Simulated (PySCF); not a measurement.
# MnBr₆−: ligand-field states

Aim: compute the ligand-field states of MnBr₆−.

Computed with PySCF 2.14.0 and routines of our own; the level stands in each step. Atoms count from 0.

## 1. The starting structure

7 atoms, charge -1, states of the metal's open shell are computed; geometry from: model geometry, bond lengths from ionic radii.

## 2. Ligand-field states: state-averaged CASSCF

What the job is given:

```
{"job": {"kind": "lf", "basis": {"metal": "x2c-TZVPall", "ligand": "x2c-SVPall"}, "nevpt": true}, "charge": -1, "metal": "Mn", "open_shell": "d2"}
Mn     0.000000     0.000000     0.000000
Br     0.000000     0.000000     2.310000
Br     0.000000     0.000000    -2.310000
Br     2.310000     0.000000     0.000000
Br    -2.310000     0.000000     0.000000
Br     0.000000     2.310000     0.000000
Br    -0.000000    -2.310000     0.000000
```

With the program's defaults for keys left out, this is: state-averaged CASSCF of the metal d shell, SC-NEVPT2 on the averaged canonical orbitals, state-interaction spin-orbit coupling.

Command:

```bash
> OMP_NUM_THREADS=1 python lf_run.py task.json out
```

The driver reads the jobs from task.json and runs them one after another.

The log of the run:

```text
basis functions 240, electrons 236, active (2e, 5o)
stage 1: DIIS on the effective Fock matrix, level shift 0.30
cycle   1  E = -16773.8238089105  dE = -1.677e+04  max|g| = 2.823e+00
cycle   2  E = -16778.7491432586  dE = -4.925e+00  max|g| = 1.160e+00
cycle   3  E = -16777.3519930374  dE =  1.397e+00  max|g| = 2.314e+00
cycle   4  E = -16779.7039297486  dE = -2.352e+00  max|g| = 5.263e-01
cycle   5  E = -16779.1669169201  dE =  5.370e-01  max|g| = 1.098e+00
cycle   6  E = -16779.7021717746  dE = -5.353e-01  max|g| = 4.457e-01
cycle   7  E = -16779.5530340974  dE =  1.491e-01  max|g| = 6.042e-01
cycle   8  E = -16779.5520268440  dE =  1.007e-03  max|g| = 5.719e-01
cycle   9  E = -16779.5646995459  dE = -1.267e-02  max|g| = 5.330e-01
cycle  10  E = -16779.5421292411  dE =  2.257e-02  max|g| = 5.706e-01
cycle  11  E = -16779.7101512624  dE = -1.680e-01  max|g| = 2.703e-01
cycle  12  E = -16779.5389265703  dE =  1.712e-01  max|g| = 6.974e-01
cycle  13  E = -16779.6645696238  dE = -1.256e-01  max|g| = 3.274e-01
cycle  14  E = -16779.6211531227  dE =  4.342e-02  max|g| = 3.729e-01
cycle  15  E = -16779.6378157678  dE = -1.666e-02  max|g| = 3.711e-01
stage 2: quasi-Newton rotations from the point of smallest gradient
cycle  17  E = -16780.0906681724  dE = -3.805e-01  max|g| = 4.986e-01
cycle  18  E = -16780.6065143232  dE = -5.158e-01  max|g| = 4.106e-01
cycle  20  E = -16780.7787935085  dE = -1.723e-01  max|g| = 5.486e-01
cycle  21  E = -16780.9114920093  dE = -1.327e-01  max|g| = 4.086e-01
cycle  22  E = -16781.0432875900  dE = -1.318e-01  max|g| = 9.076e-02
cycle  23  E = -16781.0501805477  dE = -6.893e-03  max|g| = 2.135e-02
cycle  24  E = -16781.0508989956  dE = -7.184e-04  max|g| = 9.977e-03
cycle  25  E = -16781.0510108826  dE = -1.119e-04  max|g| = 2.634e-03
cycle  26  E = -16781.0510251669  dE = -1.428e-05  max|g| = 1.373e-03
cycle  27  E = -16781.0510265860  dE = -1.419e-06  max|g| = 4.138e-04
cycle  28  E = -16781.0510267341  dE = -1.481e-07  max|g| = 1.365e-04
cycle  29  E = -16781.0510267556  dE = -2.146e-08  max|g| = 3.763e-05
cycle  30  E = -16781.0510267570  dE = -1.404e-09  max|g| = 8.217e-06
converged average energy = -16781.0510267570

 mult deg   label        CASSCF/cm-1   NEVPT2/cm-1
   3   3   3T1g                0.0           0.0
   1   2   1Eg             13862.7       11014.0
   1   3   1T2g            13392.2       11680.4
   1   1   1A1g            79123.9       17364.0
   1   2   1Eg             70162.3       23830.5
   3   1   3A2g            62104.7       25117.9
   1   1   1A1g            32679.6       25150.4
   3   3   3T2g            19469.2       42589.9
   3   3   3T1g            26777.8       45519.3
   1   3   1T2g            27181.8       46694.8
   1   3   1T1g            29819.5       49005.0

spin-orbit levels / cm-1
      0.00  x2  3T1g 1.00
      0.18  x3  3T1g 1.00
    397.58  x3  3T1g 1.00
    577.85  x1  3T1g 1.00
  11223.26  x2  1Eg 1.00
  11889.29  x3  1T2g 1.00
  17566.79  x1  1A1g 1.00
  24032.65  x2  1Eg 1.00
  25319.99  x3  3A2g 1.00
  25366.80  x1  1A1g 1.00
  42582.35  x1  3T2g 1.00
  42671.83  x3  3T2g 1.00
  42862.33  x2  3T2g 0.99
  42875.14  x3  3T2g 0.99
  45542.08  x1  3T1g 1.00
  45636.33  x3  3T1g 0.99
  45768.77  x3  3T1g 0.95 1T2g 0.05
  45847.89  x2  3T1g 0.99
  46957.14  x3  1T2g 0.95 3T1g 0.04
  49225.04  x3  1T1g 1.00
```

Run time: 2.4 min. Hardware: 1 thread of Arm Neoverse N1, shared host; peak memory 0.83 GiB.

Warnings kept with the result: an active orbital is not mainly the metal shell.

An active orbital is only 44 % metal, under the run's own bar for a metal shell, so levels, ζ, ground spin and magnetism of this run may not be those of the metal's shell and are not read here.

## 3. Ligand-field states: state-averaged CASSCF (axial bond length × 0.9)

What the job is given:

```
{"job": {"kind": "lf", "basis": {"metal": "x2c-TZVPall", "ligand": "x2c-SVPall"}, "nevpt": true, "reuse": true}, "charge": -1, "metal": "Mn", "open_shell": "d2"}
Mn     0.000000     0.000000     0.000000
Br     0.000000     0.000000     2.079000
Br     0.000000     0.000000    -2.079000
Br     2.310000     0.000000     0.000000
Br    -2.310000     0.000000     0.000000
Br     0.000000     2.310000     0.000000
Br    -0.000000    -2.310000     0.000000
```

With the program's defaults for keys left out, this is: state-averaged CASSCF of the metal d shell, SC-NEVPT2 on the averaged canonical orbitals, state-interaction spin-orbit coupling.

The log of the run:

```text
basis functions 240, electrons 236, active (2e, 5o)
start from the orbitals of the previous structure
stage 1: DIIS on the effective Fock matrix, level shift 0.30
cycle   1  E = -16773.7812873098  dE = -1.677e+04  max|g| = 6.745e+00
cycle   2  E = -16778.5278261098  dE = -4.747e+00  max|g| = 1.131e+00
cycle   3  E = -16779.0048885170  dE = -4.771e-01  max|g| = 1.589e+00
cycle   4  E = -16779.1756433742  dE = -1.708e-01  max|g| = 6.788e-01
cycle   5  E = -16779.4772640126  dE = -3.016e-01  max|g| = 3.294e-01
cycle   6  E = -16777.3166770449  dE =  2.161e+00  max|g| = 2.243e+00
cycle   7  E = -16779.6959942868  dE = -2.379e+00  max|g| = 4.102e-01
cycle   8  E = -16777.3289380701  dE =  2.367e+00  max|g| = 2.333e+00
cycle   9  E = -16779.7561515824  dE = -2.427e+00  max|g| = 3.377e-01
cycle  10  E = -16777.5401897970  dE =  2.216e+00  max|g| = 2.227e+00
cycle  11  E = -16780.1223114650  dE = -2.582e+00  max|g| = 3.774e-01
cycle  12  E = -16778.2241315551  dE =  1.898e+00  max|g| = 2.022e+00
cycle  13  E = -16780.2787176708  dE = -2.055e+00  max|g| = 2.793e-01
cycle  14  E = -16778.5053601209  dE =  1.773e+00  max|g| = 1.876e+00
cycle  15  E = -16780.3390003102  dE = -1.834e+00  max|g| = 2.703e-01
stage 2: quasi-Newton rotations from the point of smallest gradient
cycle  17  E = -16780.4979787864  dE = -1.590e-01  max|g| = 2.688e-01
cycle  18  E = -16780.6818645957  dE = -1.839e-01  max|g| = 4.509e-01
cycle  20  E = -16780.8384239307  dE = -1.566e-01  max|g| = 2.257e-01
cycle  21  E = -16780.9114771242  dE = -7.305e-02  max|g| = 2.705e-01
cycle  24  E = -16780.9390213105  dE = -2.754e-02  max|g| = 1.131e-01
cycle  25  E = -16780.9614682598  dE = -2.245e-02  max|g| = 9.062e-02
cycle  26  E = -16780.9718623362  dE = -1.039e-02  max|g| = 1.881e-02
cycle  27  E = -16780.9729505513  dE = -1.088e-03  max|g| = 1.165e-02
cycle  28  E = -16780.9732630979  dE = -3.125e-04  max|g| = 5.788e-03
cycle  29  E = -16780.9733280580  dE = -6.496e-05  max|g| = 2.458e-03
cycle  30  E = -16780.9733543028  dE = -2.624e-05  max|g| = 1.235e-03
cycle  31  E = -16780.9733572778  dE = -2.975e-06  max|g| = 5.176e-04
cycle  32  E = -16780.9733576887  dE = -4.109e-07  max|g| = 3.012e-04
cycle  33  E = -16780.9733578453  dE = -1.566e-07  max|g| = 1.151e-04
cycle  34  E = -16780.9733578919  dE = -4.662e-08  max|g| = 7.860e-05
cycle  35  E = -16780.9733579018  dE = -9.881e-09  max|g| = 3.016e-05
cycle  36  E = -16780.9733579036  dE = -1.779e-09  max|g| = 1.258e-05
cycle  37  E = -16780.9733579040  dE = -4.402e-10  max|g| = 8.770e-06
converged average energy = -16780.9733579040

 mult deg   label        CASSCF/cm-1   NEVPT2/cm-1
   3   2   3Eg                 0.0           0.0
   3   1   3A2g             -125.4        6541.4
   1   1   1A1g            13752.8        9535.5
   1   2   1Eg             12526.8       10991.6
   1   1   1B1g            12178.2       16895.7
   1   1   1B2g            11938.0       17082.7
   1   1   1A1g            30388.3       24620.5
   1   1   1A1g            69248.3       35396.8
   3   2   3Eg             21815.2       40958.9
   3   1   3A2g            26938.1       41787.5
   3   1   3B1g            62062.2       42523.4
   3   1   3B2g            24801.8       43882.0
   1   1   1B1g            70947.9       43987.6
   1   2   1Eg             28907.7       44598.6
   1   1   1A2g            30154.8       45317.5
   3   2   3Eg             33204.5       49391.0
   1   1   1B2g            33356.1       50013.5
   1   1   1A1g            80589.6       50456.2
   1   2   1Eg             37309.3       53934.7

spin-orbit levels / cm-1
      0.00  x1  3Eg 1.00
      0.68  x1  3Eg 1.00
    300.38  x2  3Eg 1.00
    606.49  x1  3Eg 1.00
    623.48  x1  3Eg 1.00
   6795.76  x1  3A2g 0.98
   6853.45  x2  3A2g 1.00
   9903.97  x1  1A1g 0.98
  11319.77  x2  1Eg 1.00
  17212.24  x1  1B1g 1.00
  17400.14  x1  1B2g 1.00
  24954.65  x1  1A1g 1.00
  35709.15  x1  1A1g 1.00
  40985.63  x1  3Eg 1.00
  40985.64  x1  3Eg 1.00
  41215.14  x2  3Eg 0.96
  41457.81  x1  3Eg 0.88 3A2g 0.12
  41530.68  x1  3Eg 1.00
  42116.16  x2  3A2g 0.97
  42188.48  x1  3A2g 0.88 3Eg 0.12
  42837.12  x2  3B1g 0.99
  42843.58  x1  3B1g 1.00
  44170.76  x1  3B2g 0.90 1B1g 0.10
  44188.85  x2  3B2g 1.00
  44324.16  x1  1B1g 0.90 3B2g 0.10
  44950.52  x2  1Eg 0.99
  45644.55  x1  1A2g 1.00
  49431.69  x1  3Eg 0.99
  49448.07  x1  3Eg 1.00
  49695.44  x2  3Eg 0.99
```

It took 2.5 min on 1 thread of Arm Neoverse N1, shared host; peak memory 0.78 GiB.

Warnings kept with the result: an active orbital is not mainly the metal shell.

An active orbital is only 46 % metal, under the run's own bar for a metal shell, so levels, ζ, ground spin and magnetism of this run may not be those of the metal's shell and are not read here.

## 4. Ligand-field states: state-averaged CASSCF (axial bond length × 0.95)

Settings changed since step 3:

```diff
@@ -2,4 +2,4 @@
 Mn     0.000000     0.000000     0.000000
-Br     0.000000     0.000000     2.079000
-Br     0.000000     0.000000    -2.079000
+Br     0.000000     0.000000     2.194500
+Br     0.000000     0.000000    -2.194500
 Br     2.310000     0.000000     0.000000
```

With the program's defaults for keys left out, this is: state-averaged CASSCF of the metal d shell, SC-NEVPT2 on the averaged canonical orbitals, state-interaction spin-orbit coupling.

The log of the run:

```text
basis functions 240, electrons 236, active (2e, 5o)
start from the orbitals of the previous structure
stage 1: DIIS on the effective Fock matrix, level shift 0.30
cycle   1  E = -16777.5835466306  dE = -1.678e+04  max|g| = 5.502e+00
cycle   2  E = -16779.8201565640  dE = -2.237e+00  max|g| = 4.808e-01
cycle   3  E = -16779.8756335056  dE = -5.548e-02  max|g| = 1.202e+00
cycle   4  E = -16779.9306671512  dE = -5.503e-02  max|g| = 5.830e-01
cycle   5  E = -16780.4344106307  dE = -5.037e-01  max|g| = 6.036e-01
cycle   6  E = -16779.4362656842  dE =  9.981e-01  max|g| = 1.930e+00
cycle   7  E = -16776.9848816035  dE =  2.451e+00  max|g| = 3.341e+00
cycle   8  E = -16775.4055319091  dE =  1.579e+00  max|g| = 3.862e+00
cycle   9  E = -16774.7269840838  dE =  6.785e-01  max|g| = 3.858e+00
cycle  10  E = -16774.2471101956  dE =  4.799e-01  max|g| = 3.723e+00
cycle  11  E = -16774.8237434309  dE = -5.766e-01  max|g| = 3.752e+00
cycle  12  E = -16775.3675306398  dE = -5.438e-01  max|g| = 3.759e+00
cycle  13  E = -16775.5801041633  dE = -2.126e-01  max|g| = 3.746e+00
cycle  14  E = -16777.4462483171  dE = -1.866e+00  max|g| = 2.954e+00
cycle  15  E = -16779.3607161148  dE = -1.914e+00  max|g| = 1.964e+00
stage 2: quasi-Newton rotations from the point of smallest gradient
cycle  17  E = -16780.0281734161  dE = -2.080e-01  max|g| = 3.701e-01
cycle  18  E = -16780.3299916541  dE = -3.018e-01  max|g| = 4.519e-01
cycle  20  E = -16780.6741014842  dE = -3.441e-01  max|g| = 5.144e-01
cycle  21  E = -16780.7818134096  dE = -1.077e-01  max|g| = 4.641e-01
cycle  24  E = -16780.8738282474  dE = -9.201e-02  max|g| = 2.821e-01
cycle  25  E = -16780.9350465032  dE = -6.122e-02  max|g| = 1.687e-01
cycle  26  E = -16780.9827927458  dE = -4.775e-02  max|g| = 1.383e-01
cycle  27  E = -16781.0069991154  dE = -2.421e-02  max|g| = 9.640e-02
cycle  28  E = -16781.0194736792  dE = -1.247e-02  max|g| = 4.371e-02
cycle  30  E = -16781.0196103418  dE = -1.367e-04  max|g| = 6.855e-02
cycle  31  E = -16781.0218612685  dE = -2.251e-03  max|g| = 2.183e-02
cycle  32  E = -16781.0220616297  dE = -2.004e-04  max|g| = 3.622e-03
cycle  33  E = -16781.0221051592  dE = -4.353e-05  max|g| = 1.674e-03
cycle  34  E = -16781.0221156545  dE = -1.050e-05  max|g| = 9.037e-04
cycle  35  E = -16781.0221164820  dE = -8.275e-07  max|g| = 4.597e-04
cycle  36  E = -16781.0221167489  dE = -2.669e-07  max|g| = 1.681e-04
cycle  37  E = -16781.0221168085  dE = -5.961e-08  max|g| = 7.426e-05
cycle  38  E = -16781.0221168257  dE = -1.719e-08  max|g| = 3.125e-05
cycle  39  E = -16781.0221168288  dE = -3.125e-09  max|g| = 1.236e-05
cycle  40  E = -16781.0221168291  dE = -3.274e-10  max|g| = 6.086e-06
converged average energy = -16781.0221168291

 mult deg   label        CASSCF/cm-1   NEVPT2/cm-1
   3   2   3Eg                 0.0           0.0
   3   1   3A2g             -330.2        2031.3
   1   1   1A1g            13860.1       10484.3
   1   2   1Eg             13109.8       11424.5
   1   1   1B1g            12947.5       12917.3
   1   1   1B2g            12609.8       13291.4
   1   1   1A1g            31723.3       25329.4
   1   1   1A1g            80291.9       32220.3
   1   1   1A1g            70856.1       32642.1
   1   1   1B1g            71452.9       33822.2
   3   1   3B1g            62954.8       34009.9
   3   2   3Eg             20901.9       42133.9
   3   1   3B2g            22228.5       44173.0
   3   1   3A2g            27459.0       44237.5
   1   2   1Eg             28358.4       45971.7
   3   2   3Eg             29700.9       47533.8
   1   1   1A2g            30553.6       47639.5
   1   1   1B2g            30385.6       49390.0
   1   2   1Eg             33225.4       51648.3

spin-orbit levels / cm-1
      0.00  x1  3Eg 1.00
      0.48  x1  3Eg 1.00
    222.87  x2  3Eg 0.99
    438.42  x1  3Eg 0.98
    484.86  x1  3Eg 1.00
   2290.08  x2  3A2g 0.99
   2294.80  x1  3A2g 0.98
  10741.38  x1  1A1g 1.00
  11678.36  x2  1Eg 1.00
  13167.63  x1  1B1g 1.00
  13542.26  x1  1B2g 1.00
  25590.28  x1  1A1g 1.00
  32465.13  x1  1A1g 1.00
  32886.79  x1  1A1g 1.00
  34066.27  x1  1B1g 1.00
  34254.05  x1  3B1g 1.00
  34254.15  x2  3B1g 1.00
  42190.14  x1  3Eg 1.00
  42192.82  x1  3Eg 1.00
  42349.69  x2  3Eg 0.99
  42519.80  x1  3Eg 0.98
  42540.62  x1  3Eg 1.00
  44402.21  x1  3B2g 0.99
  44403.06  x2  3B2g 0.96
  44477.27  x2  3A2g 0.95
  44514.27  x1  3A2g 0.98
  46237.82  x2  1Eg 0.98
  47579.12  x1  3Eg 0.88 1A2g 0.12
  47625.33  x1  3Eg 1.00
  47793.39  x2  3Eg 0.99
```

It took 2.7 min on 1 thread of Arm Neoverse N1, shared host; peak memory 0.76 GiB.

Warnings kept with the result: an active orbital is not mainly the metal shell.

An active orbital is only 45 % metal, under the run's own bar for a metal shell, so levels, ζ, ground spin and magnetism of this run may not be those of the metal's shell and are not read here.

## 5. Ligand-field states: state-averaged CASSCF (axial bond length × 1.05)

Settings changed since step 4:

```diff
@@ -2,4 +2,4 @@
 Mn     0.000000     0.000000     0.000000
-Br     0.000000     0.000000     2.194500
-Br     0.000000     0.000000    -2.194500
+Br     0.000000     0.000000     2.425500
+Br     0.000000     0.000000    -2.425500
 Br     2.310000     0.000000     0.000000
```

Level: state-averaged CASSCF of the metal d shell, SC-NEVPT2 on the averaged canonical orbitals, state-interaction spin-orbit coupling.

The log of the run:

```text
basis functions 240, electrons 236, active (2e, 5o)
start from the orbitals of the previous structure
stage 1: DIIS on the effective Fock matrix, level shift 0.30
cycle   1  E = -16775.5602359798  dE = -1.678e+04  max|g| = 5.948e+00
cycle   2  E = -16779.7242850001  dE = -4.164e+00  max|g| = 6.779e-01
cycle   3  E = -16779.5878819369  dE =  1.364e-01  max|g| = 1.270e+00
cycle   4  E = -16779.8467153975  dE = -2.588e-01  max|g| = 3.157e-01
cycle   5  E = -16779.7895478383  dE =  5.717e-02  max|g| = 1.810e-01
cycle   6  E = -16779.2846143777  dE =  5.049e-01  max|g| = 1.044e+00
cycle   7  E = -16779.7997375209  dE = -5.151e-01  max|g| = 1.466e-01
cycle   8  E = -16779.3782259020  dE =  4.215e-01  max|g| = 9.255e-01
cycle   9  E = -16779.8580203882  dE = -4.798e-01  max|g| = 1.475e-01
cycle  10  E = -16778.7607503039  dE =  1.097e+00  max|g| = 1.659e+00
...
cycle  46  E = -16781.0648429539  dE = -1.333e-03  max|g| = 4.870e-02
cycle  47  E = -16781.0652528747  dE = -4.099e-04  max|g| = 3.750e-02
cycle  48  E = -16781.0660377358  dE = -7.849e-04  max|g| = 5.320e-03
cycle  49  E = -16781.0660719191  dE = -3.418e-05  max|g| = 2.129e-03
cycle  50  E = -16781.0660837247  dE = -1.181e-05  max|g| = 1.374e-03
cycle  51  E = -16781.0660869000  dE = -3.175e-06  max|g| = 7.100e-04
cycle  52  E = -16781.0660879337  dE = -1.034e-06  max|g| = 1.707e-04
cycle  53  E = -16781.0660880321  dE = -9.831e-08  max|g| = 8.503e-05
cycle  54  E = -16781.0660880467  dE = -1.468e-08  max|g| = 3.416e-05
cycle  55  E = -16781.0660880493  dE = -2.576e-09  max|g| = 1.722e-05
cycle  56  E = -16781.0660880499  dE = -5.675e-10  max|g| = 5.583e-06
converged average energy = -16781.0660880499

 mult deg   label        CASSCF/cm-1   NEVPT2/cm-1
   1   1   1A1g                0.0           0.0
   3   1   3A2g           -76762.7        1118.0
   3   2   3Eg            -77303.6        1584.4
   1   1   1B1g           -62567.6       12095.1
   1   1   1A1g           -63585.2       12729.9
   1   1   1B1g            -9601.3       13302.2
   1   1   1B2g           -63228.4       13364.1
   1   2   1Eg            -63812.3       13518.6
   3   1   3B1g           -17163.7       15434.8
   1   1   1A1g            -8735.6       17764.7
   1   1   1A1g           -43993.8       26576.8
   3   1   3B2g           -60740.7       41409.3
   3   2   3Eg            -59553.2       43781.2
   1   1   1B2g           -53464.8       44090.3
   3   2   3Eg            -53024.1       45483.1
   1   2   1Eg            -52330.9       46268.3
   3   1   3A2g           -51916.1       47764.6
   1   2   1Eg            -49704.1       50098.9
   1   1   1A2g           -48896.4       51541.0

spin-orbit levels / cm-1
      0.00  x1  1A1g 1.00
   1008.73  x1  3A2g 0.87 3Eg 0.13
   1042.69  x2  3A2g 0.88 3Eg 0.12
   1412.12  x1  3Eg 1.00
   1413.37  x1  3Eg 1.00
   1663.91  x2  3Eg 0.88 3A2g 0.12
   1758.86  x1  3Eg 1.00
   1858.64  x1  3Eg 0.87 3A2g 0.13
  12108.09  x1  1B1g 1.00
  12741.07  x1  1A1g 1.00
  13307.39  x1  1B1g 1.00
  13375.27  x1  1B2g 1.00
  13529.39  x2  1Eg 1.00
  15439.88  x2  3B1g 1.00
  15439.92  x1  3B1g 1.00
  17769.80  x1  1A1g 1.00
  26595.22  x1  1A1g 1.00
  41387.13  x1  3B2g 0.99
  41392.45  x2  3B2g 0.99
  43651.70  x1  3Eg 0.85 1B2g 0.14
  43733.33  x1  3Eg 0.98
  43780.07  x2  3Eg 0.99
  43799.49  x1  3Eg 0.99
  43806.76  x1  3Eg 0.99
  44130.10  x1  1B2g 0.83 3Eg 0.13 3Eg 0.04
  45452.30  x2  3Eg 0.95 1Eg 0.04
  45461.20  x1  3Eg 0.98
  45468.87  x1  3Eg 0.99
  45554.88  x1  3Eg 0.98
  45575.00  x1  3Eg 0.96
```

Wall time 3.5 min (1 thread of Arm Neoverse N1, shared host); peak memory 0.78 GiB.

Warnings kept with the result: an active orbital is not mainly the metal shell.

An active orbital is only 41 % metal, under the run's own bar for a metal shell, so levels, ζ, ground spin and magnetism of this run may not be those of the metal's shell and are not read here.

(Part 1 of 2 ends here.)
